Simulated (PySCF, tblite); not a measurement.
# CH₄BrNSi: bond homolysis

Aim: compute the bond homolysis of CH₄BrNSi (`C=N[SiH2]Br`).

Computed with tblite 0.8.0 and PySCF 2.14.0 and routines of our own; the level stands in each step. Atoms count from 0.

## (1) The starting structure

8 atoms, charge 0, multiplicity 1; geometry from: start built from the parent or by distance geometry.

## (2) Geometry optimisation with GFN2-xTB

The job: settings as JSON, then the geometry in Å.

```
{"job": {"kind": "relax", "xc": "GFN2-xTB", "basis": "xTB"}, "charge": 0, "multiplicity": 1}
C      1.404300    -0.295300     0.423400
N      0.203900    -0.230300     0.932000
Si    -1.091900     0.044600    -0.130900
Br    -1.059200     2.189100    -0.766800
H      1.610600    -0.167800    -0.635900
H      2.248000    -0.471800     1.072100
H     -0.921900    -0.800700    -1.339500
H     -2.375800    -0.248900     0.551900
```

Started as:

```
$ OMP_NUM_THREADS=1 python redox_run.py task.json out
```

The driver reads the jobs from task.json and runs them one after another.

What it wrote:

```text
step      E/eV     max force
  0    -351.99247    3.757
  1    -352.04980    3.749
  2    -352.12743    0.562
  3    -352.13503    0.351
  4    -352.15126    0.307
  5    -352.15809    0.355
  6    -352.17505    0.385
  7    -352.18894    0.522
  8    -352.20364    0.486
  9    -352.21259    0.298
 10    -352.22083    0.291
 11    -352.23051    0.333
 12    -352.24390    0.425
 13    -352.25652    0.384
 14    -352.26472    0.211
 15    -352.26812    0.181
 16    -352.26981    0.172
 17    -352.27243    0.179
 18    -352.27542    0.212
 19    -352.27776    0.145
 20    -352.27904    0.100
 21    -352.27997    0.089
 22    -352.28085    0.114
 23    -352.28174    0.116
 24    -352.28238    0.074
 25    -352.28284    0.089
 26    -352.28340    0.087
 27    -352.28438    0.133
 28    -352.28600    0.193
 29    -352.28818    0.198
 30    -352.29066    0.177
 31    -352.29332    0.176
 32    -352.29637    0.211
 33    -352.30129    0.252
 34    -352.30533    0.337
 35    -352.31238    0.308
 36    -352.31643    0.197
 37    -352.32133    0.139
 38    -352.32584    0.152
 39    -352.32837    0.098
 40    -352.32914    0.055
 41    -352.32939    0.107
 42    -352.32983    0.049
 43    -352.33007    0.041
 44    -352.33036    0.047
 45    -352.33070    0.080
 46    -352.33117    0.086
 47    -352.33177    0.072
 48    -352.33237    0.066
 49    -352.33289    0.082
 50    -352.33329    0.077
 51    -352.33362    0.055
 52    -352.33389    0.037
 53    -352.33407    0.040
 54    -352.33418    0.041
 55    -352.33430    0.044
 56    -352.33447    0.042
 57    -352.33463    0.037
 58    -352.33472    0.022
 59    -352.33475    0.021
 60    -352.33476    0.015
 61    -352.33479    0.013
 62    -352.33481    0.015
 63    -352.33483    0.009
```

The steps of the relaxation: (not every step is listed)

| step | energy from step 0 (eV) | largest force (eV/Å) |
| --- | --- | --- |
| 0 | 0.0000 | 3.7572 |
| 1 | -0.0573 | 3.7495 |
| 2 | -0.1350 | 0.5622 |
| 3 | -0.1426 | 0.3509 |
| 4 | -0.1588 | 0.3068 |
| 5 | -0.1656 | 0.3549 |
| 6 | -0.1826 | 0.3846 |
| 7 | -0.1965 | 0.5218 |
| 8 | -0.2112 | 0.4859 |
| 13 | -0.2640 | 0.3843 |
| 18 | -0.2829 | 0.2121 |
| 23 | -0.2893 | 0.1163 |
| 28 | -0.2935 | 0.1926 |
| 33 | -0.3088 | 0.2517 |
| 38 | -0.3334 | 0.1518 |
| 43 | -0.3376 | 0.0414 |
| 48 | -0.3399 | 0.0659 |
| 53 | -0.3416 | 0.0402 |
| 58 | -0.3422 | 0.0216 |
| 59 | -0.3423 | 0.0210 |
| 60 | -0.3423 | 0.0153 |
| 61 | -0.3423 | 0.0128 |
| 62 | -0.3423 | 0.0150 |
| 63 | -0.3424 | 0.0092 |

Distances of close pairs at the start and the end, largest changes first:

| bond | before (Å) | after (Å) | change (Å) |
| --- | --- | --- | --- |
| C0–N1 | 1.305 | 1.246 | -0.060 |
| Si2–H7 | 1.483 | 1.450 | -0.033 |
| Si2–H6 | 1.485 | 1.457 | -0.028 |
| Si2–Br3 | 2.237 | 2.214 | -0.023 |
| N1–Si2 | 1.698 | 1.712 | +0.014 |
| C0–H5 | 1.079 | 1.087 | +0.008 |
| C0–H4 | 1.087 | 1.094 | +0.007 |

The next job starts from the end point, and lists it.

## (3) Vibrational analysis with GFN2-xTB

The job: settings as JSON, then the geometry in Å.

```
{"job": {"kind": "ir", "xc": "GFN2-xTB", "basis": "xTB"}, "charge": 0, "multiplicity": 1}
C      1.496186    -0.357676     0.468494
N      0.349894     0.109195     0.608672
Si    -1.114979     0.085625    -0.277958
Br    -1.516107     2.240214    -0.592178
H      1.823038    -0.967804    -0.378188
H      2.245103    -0.158589     1.230605
H     -1.162367    -0.508529    -1.607191
H     -2.102653    -0.423611     0.654094
```

What it wrote:

```text
mode    cm-1     km/mol
  1      78.7      3.95
  2     163.8     15.93
  3     238.7      9.69
  4     398.7      1.90
  5     464.6     24.41
  6     523.0    128.88
  7     593.6     14.48
  8     727.0    325.39
  9     771.2    248.48
 10     800.0    235.84
 11    1002.5      9.63
 12    1141.4     17.12
 13    1450.7      1.18
 14    1784.6    129.73
 15    2306.8    266.96
 16    2376.3    187.40
 17    2883.0     73.81
 18    2984.6     32.17
ZPE 123.749  H(298)-E 141.975  G(298)-E 43.488 kJ/mol  S 330.33 J/(mol K)
```

Hardware: 1 thread of AMD EPYC 9R45, shared host.

Which atoms move in the most intense modes:

| cm⁻¹ | km/mol | atoms |
| --- | --- | --- |
| 523 | 128.9 | H7 42 %, H6 27 %, Si2 16 % |
| 727 | 325.4 | H6 43 %, H7 41 % |
| 771 | 248.5 | H6 47 %, H7 37 % |
| 800 | 235.8 | Si2 42 %, N1 23 %, H7 12 %, C0 11 % |
| 1785 | 129.7 | N1 51 %, C0 47 % |
| 2307 | 267.0 | H6 95 % |
| 2376 | 187.4 | H7 95 % |
| 2883 | 73.8 | H4 92 % |

## (4) Geometry optimisation at PBE0-D3(BJ)/def2-SVPD

Settings changed since step 3:

```diff
@@ -1,2 +1,2 @@
-{"job": {"kind": "ir", "xc": "GFN2-xTB", "basis": "xTB"}, "charge": 0, "multiplicity": 1}
+{"job": {"xc": "PBE0", "basis": "def2-SVPD", "d3": "d3bj", "grid": 1, "kind": "geom"}, "charge": 0, "multiplicity": 1}
 C      1.496186    -0.357676     0.468494
```

What it wrote:

```text
step   0  E = -2957.94753823  max force = 0.013159
step   1  E = -2957.95141604  max force = 0.004304
step   2  E = -2957.95216481  max force = 0.001644
step   3  E = -2957.95229234  max force = 0.002306
step   4  E = -2957.95240619  max force = 0.000354
step   5  E = -2957.95241162  max force = 0.000125
optimisation converged
```

It took 25 s on 1 thread of AMD EPYC 9R45, shared host.

Along the way:

| step | energy from step 0 (eV) | largest force component (eV/Å) |
| --- | --- | --- |
| 0 | 0.0000 | 0.6767 |
| 1 | -0.1055 | 0.2213 |
| 2 | -0.1259 | 0.0845 |
| 3 | -0.1294 | 0.1186 |
| 4 | -0.1325 | 0.0182 |
| 5 | -0.1326 | 0.0064 |

Close pairs (by a distance rule), those that changed most:

| bond | before (Å) | after (Å) | change (Å) |
| --- | --- | --- | --- |
| N1–Si2 | 1.712 | 1.751 | +0.039 |
| Si2–H6 | 1.457 | 1.494 | +0.037 |
| Si2–H7 | 1.450 | 1.484 | +0.033 |
| C0–N1 | 1.246 | 1.264 | +0.018 |
| C0–H5 | 1.087 | 1.103 | +0.016 |
| C0–H4 | 1.094 | 1.109 | +0.016 |
| Si2–Br3 | 2.214 | 2.225 | +0.011 |

The end geometry stands in the next job.

| at the end point | value |
| --- | --- |
| point group (found at 0.08 Å tolerance) | C1 |
| rotational constants (GHz, main isotopes) | 10.921, 1.566, 1.438 |
| dipole moment (D) | 2.57 |

## (5) Single point (CH₄BrNSi): PBE0-D3(BJ)/def2-TZVP

Geometry: PBE0-D3(BJ)/def2-SVPD.

The job: settings as JSON, then the geometry in Å.

```
{"job": {"kind": "sp", "xc": "PBE0", "basis": "def2-TZVP", "d3": "d3bj", "grid": 2}, "charge": 0, "multiplicity": 1}
C      1.466229    -0.277630     0.474017
N      0.349483     0.221289     0.792592
Si    -1.083924     0.094056    -0.205152
Br    -1.676868     2.149769    -0.816516
H      1.654581    -0.833579    -0.467487
H      2.333020    -0.174707     1.148221
H     -0.851005    -0.694748    -1.452513
H     -2.182998    -0.474797     0.613061
```

What it wrote:

```text
coarse grid: 33936 points
cycle   1  E = -2958.4272684315  dE = -8.005e-01  |g| = 4.517e-01  |ddm| = 2.223e+00
cycle   2  E = -2958.3637430756  dE =  6.353e-02  |g| = 6.780e-01  |ddm| = 7.608e-01
cycle   3  E = -2958.4608880975  dE = -9.715e-02  |g| = 1.375e-01  |ddm| = 5.236e-01
cycle   4  E = -2958.4644458180  dE = -3.558e-03  |g| = 2.962e-02  |ddm| = 9.074e-02
cycle   5  E = -2958.4646622894  dE = -2.165e-04  |g| = 1.015e-02  |ddm| = 2.849e-02
cycle   6  E = -2958.4646850926  dE = -2.280e-05  |g| = 1.118e-03  |ddm| = 7.738e-03
cycle   7  E = -2958.4646853068  dE = -2.142e-07  |g| = 3.336e-04  |ddm| = 1.216e-03
final grid: 68688 points
cycle   8  E = -2958.4646811716  dE = -8.062e-09  |g| = 4.504e-04  |ddm| = 1.289e-03
cycle   9  E = -2958.4646810888  dE =  8.279e-08  |g| = 7.673e-04  |ddm| = 7.341e-04
cycle  10  E = -2958.4646812114  dE = -1.226e-07  |g| = 1.156e-04  |ddm| = 4.586e-04
cycle  11  E = -2958.4646812138  dE = -2.389e-09  |g| = 8.134e-06  |ddm| = 7.655e-05
converged SCF energy = -2958.4646812138
```

It took 4.4 s on 1 thread of AMD EPYC 9R45, shared host.

## (6) Optimising the geometry with GFN2-xTB

This step treats CH2N radical, labelled `C=[N]` (the label fixes atoms and charge, not where charge and spin sit).

The job: settings as JSON, then the geometry in Å.

```
{"job": {"kind": "relax", "xc": "GFN2-xTB", "basis": "xTB"}, "charge": 0, "multiplicity": 2}
C      1.482500    -0.283700     0.468700
N      0.338800     0.229900     0.769600
H      1.672000    -0.841200    -0.464300
H      2.330500    -0.160100     1.127600
```

What it wrote:

```text
step      E/eV     max force
  0    -161.89359    4.912
  1    -161.90601    6.542
  2    -162.08673    1.281
  3    -162.09757    0.319
  4    -162.09930    0.124
  5    -162.09988    0.145
  6    -162.10055    0.084
  7    -162.10078    0.054
  8    -162.10088    0.024
  9    -162.10089    0.010
 10    -162.10089    0.007
```

Step by step:

| step | energy from step 0 (eV) | largest force (eV/Å) |
| --- | --- | --- |
| 0 | 0.0000 | 4.9120 |
| 1 | -0.0124 | 6.5415 |
| 2 | -0.1931 | 1.2807 |
| 3 | -0.2040 | 0.3193 |
| 4 | -0.2057 | 0.1237 |
| 5 | -0.2063 | 0.1451 |
| 6 | -0.2070 | 0.0836 |
| 7 | -0.2072 | 0.0539 |
| 8 | -0.2073 | 0.0239 |
| 9 | -0.2073 | 0.0105 |
| 10 | -0.2073 | 0.0070 |

Close pairs (by a distance rule), those that changed most:

| bond | before (Å) | after (Å) | change (Å) |
| --- | --- | --- | --- |
| C0–N1 | 1.289 | 1.214 | -0.076 |
| C0–H3 | 1.081 | 1.097 | +0.016 |
| C0–H2 | 1.103 | 1.097 | -0.006 |

The end geometry stands in the next job.

## (7) Vibrational analysis with GFN2-xTB

The job: settings as JSON, then the geometry in Å.

```
{"job": {"kind": "ir", "xc": "GFN2-xTB", "basis": "xTB"}, "charge": 0, "multiplicity": 2}
C      1.453678    -0.262406     0.475684
N      0.367790     0.206216     0.747857
H      1.664097    -0.828683    -0.440406
H      2.338216    -0.170208     1.118501
```

What it wrote:

```text
mode    cm-1     km/mol
  1     851.1      1.39
  2     938.8     25.83
  3    1295.3     17.47
  4    1853.8      1.01
  5    2778.8      4.46
  6    2844.4      5.02
ZPE 63.176  H(298)-E 73.417  G(298)-E 6.646 kJ/mol  S 223.95 J/(mol K)
```

Hardware: 1 thread of AMD EPYC 9R45, shared host.

The strongest bands and the atoms that carry them (share of the mass-weighted mode):

| cm⁻¹ | km/mol | atoms |
| --- | --- | --- |
| 851 | 1.4 | H3 35 %, H2 35 %, C0 21 % |
| 939 | 25.8 | H2 35 %, H3 35 %, C0 27 % |
| 1295 | 17.5 | H2 47 %, H3 47 % |
| 1854 | 1.0 | C0 50 %, N1 48 % |
| 2779 | 4.5 | H2 46 %, H3 45 % |
| 2844 | 5.0 | H3 48 %, H2 48 % |

## (8) Relaxing the molecule at PBE0-D3(BJ)/def2-SVPD

This step treats CH2N radical, labelled `C=[N]` (the label fixes atoms and charge, not where charge and spin sit).

The job: settings as JSON, then the geometry in Å.

```
{"job": {"xc": "PBE0", "basis": "def2-SVPD", "d3": "d3bj", "grid": 1, "kind": "geom"}, "charge": 0, "multiplicity": 2}
C      1.453678    -0.262406     0.475684
N      0.367790     0.206216     0.747857
H      1.664097    -0.828683    -0.440406
H      2.338216    -0.170208     1.118501
```

What it wrote:

```text
step   0  E = -93.80022979  max force = 0.038044
step   1  E = -93.80193976  max force = 0.001416
step   2  E = -93.80194992  max force = 0.000171
optimisation converged
```

It took 1.5 s on 1 thread of AMD EPYC 9R45, shared host.

The steps of the relaxation:

| step | energy from step 0 (eV) | largest force component (eV/Å) |
| --- | --- | --- |
| 0 | 0.0000 | 1.9563 |
| 1 | -0.0465 | 0.0728 |
| 2 | -0.0468 | 0.0088 |

Distances of close pairs at the start and the end, largest changes first:

| bond | before (Å) | after (Å) | change (Å) |
| --- | --- | --- | --- |
| C0–N1 | 1.214 | 1.241 | +0.028 |
| C0–H3 | 1.097 | 1.107 | +0.010 |
| C0–H2 | 1.097 | 1.107 | +0.010 |

Where it ended (Å):

```xyz
4
CH2N
C     1.4760   -0.2724    0.4700
N     0.3648    0.2048    0.7501
H     1.6415   -0.8347   -0.4692
H     2.3421   -0.1529    1.1490
```

| at the end point | value |
| --- | --- |
| point group (found at 0.08 Å tolerance) | C2v |
| rotational constants (GHz, main isotopes) | 280.6, 39.310, 34.480 |
| dipole moment (D) | 2.49 |
| ⟨S²⟩ | 0.763 |

## (9) Optimising the geometry with GFN2-xTB

This step treats SiH2Br radical, labelled `[SiH2]Br` (the label fixes atoms and charge, not where charge and spin sit).

The job: settings as JSON, then the geometry in Å.

```
{"job": {"kind": "relax", "xc": "GFN2-xTB", "basis": "xTB"}, "charge": 0, "multiplicity": 2}
Si    -1.067700     0.087900    -0.210400
Br    -1.687600     2.158400    -0.839500
H     -0.833600    -0.702400    -1.449300
H     -2.185500    -0.460200     0.592500
```

What it wrote:

```text
step      E/eV     max force
  0    -185.48809    0.641
  1    -185.50097    0.431
  2    -185.51130    0.139
  3    -185.51195    0.089
  4    -185.51258    0.065
  5    -185.51280    0.080
  6    -185.51326    0.091
  7    -185.51366    0.073
  8    -185.51386    0.035
  9    -185.51389    0.014
 10    -185.51390    0.010
```

Hardware: 1 thread of AMD EPYC 9R45, shared host.

Step by step:

| step | energy from step 0 (eV) | largest force (eV/Å) |
| --- | --- | --- |
| 0 | 0.0000 | 0.6412 |
| 1 | -0.0129 | 0.4307 |
| 2 | -0.0232 | 0.1391 |
| 3 | -0.0239 | 0.0889 |
| 4 | -0.0245 | 0.0647 |
| 5 | -0.0247 | 0.0801 |
| 6 | -0.0252 | 0.0912 |
| 7 | -0.0256 | 0.0733 |
| 8 | -0.0258 | 0.0347 |
| 9 | -0.0258 | 0.0142 |
| 10 | -0.0258 | 0.0095 |

Distances of close pairs at the start and the end, largest changes first:

| bond | before (Å) | after (Å) | change (Å) |
| --- | --- | --- | --- |
| Si0–H2 | 1.488 | 1.452 | -0.036 |
| Si0–H3 | 1.481 | 1.452 | -0.030 |
| Si0–Br1 | 2.251 | 2.231 | -0.020 |

The end geometry stands in the next job.

## (10) Harmonic vibrations with GFN2-xTB

The job: settings as JSON, then the geometry in Å.

```
{"job": {"kind": "ir", "xc": "GFN2-xTB", "basis": "xTB"}, "charge": 0, "multiplicity": 2}
Si    -1.099526     0.068152    -0.228064
Br    -1.678709     2.134636    -0.837443
H     -0.821704    -0.675095    -1.443817
H     -2.174388    -0.443868     0.602495
```

What it wrote:

```text
mode    cm-1     km/mol
  1     405.6      9.71
  2     520.2     49.16
  3     588.1    137.44
  4     714.9    272.92
  5    2339.0    135.06
  6    2347.0    426.27
ZPE 41.359  H(298)-E 53.342  G(298)-E -29.010 kJ/mol  S 276.21 J/(mol K)
```

The strongest bands and the atoms that carry them (share of the mass-weighted mode):

| cm⁻¹ | km/mol | atoms |
| --- | --- | --- |
| 406 | 9.7 | Si0 70 %, Br1 27 % |
| 520 | 49.2 | H2 49 %, H3 46 % |
| 588 | 137.4 | H3 46 %, H2 44 % |
| 715 | 272.9 | H3 48 %, H2 48 % |
| 2339 | 135.1 | H2 57 %, H3 42 % |
| 2347 | 426.3 | H3 55 %, H2 40 % |

## (11) Optimising the geometry at PBE0-D3(BJ)/def2-SVPD

This step treats SiH2Br radical, labelled `[SiH2]Br` (the label fixes atoms and charge, not where charge and spin sit).

The job: settings as JSON, then the geometry in Å.

```
{"job": {"xc": "PBE0", "basis": "def2-SVPD", "d3": "d3bj", "grid": 1, "kind": "geom"}, "charge": 0, "multiplicity": 2}
Si    -1.099526     0.068152    -0.228064
Br    -1.678709     2.134636    -0.837443
H     -0.821704    -0.675095    -1.443817
H     -2.174388    -0.443868     0.602495
```

What it wrote:

```text
step   0  E = -2864.01749054  max force = 0.017200
step   1  E = -2864.01898626  max force = 0.001666
step   2  E = -2864.01905443  max force = 0.000419
step   3  E = -2864.01904955  max force = 0.000324
step   4  E = -2864.01905157  max force = 0.000075
step   5  E = -2864.01905214  max force = 0.000017
optimisation converged
```

It took 9.5 s on 1 thread of AMD EPYC 9R45, shared host.

The steps of the relaxation:

| step | energy from step 0 (eV) | largest force component (eV/Å) |
| --- | --- | --- |
| 0 | 0.0000 | 0.8845 |
| 1 | -0.0407 | 0.0857 |
| 2 | -0.0426 | 0.0215 |
| 3 | -0.0424 | 0.0167 |
| 4 | -0.0425 | 0.0039 |
| 5 | -0.0425 | 0.0009 |

Distances of close pairs at the start and the end, largest changes first:

| bond | before (Å) | after (Å) | change (Å) |
| --- | --- | --- | --- |
| Si0–H3 | 1.452 | 1.494 | +0.043 |
| Si0–H2 | 1.452 | 1.494 | +0.042 |
| Si0–Br1 | 2.231 | 2.231 | +0.000 |

Where it ended (Å):

```xyz
4
BrH2Si
Si   -1.07534    0.10830   -0.21796
Br   -1.69815    2.15773   -0.84212
H    -0.82582   -0.69809   -1.45096
H    -2.17470   -0.48247    0.60384
```

| at the end point | value |
| --- | --- |
| point group (found at 0.08 Å tolerance) | Cs |
| rotational constants (GHz, main isotopes) | 127.4, 4.487, 4.403 |
| dipole moment (D) | 1.23 |
| ⟨S²⟩ | 0.752 |

[end of part 1 of 4]
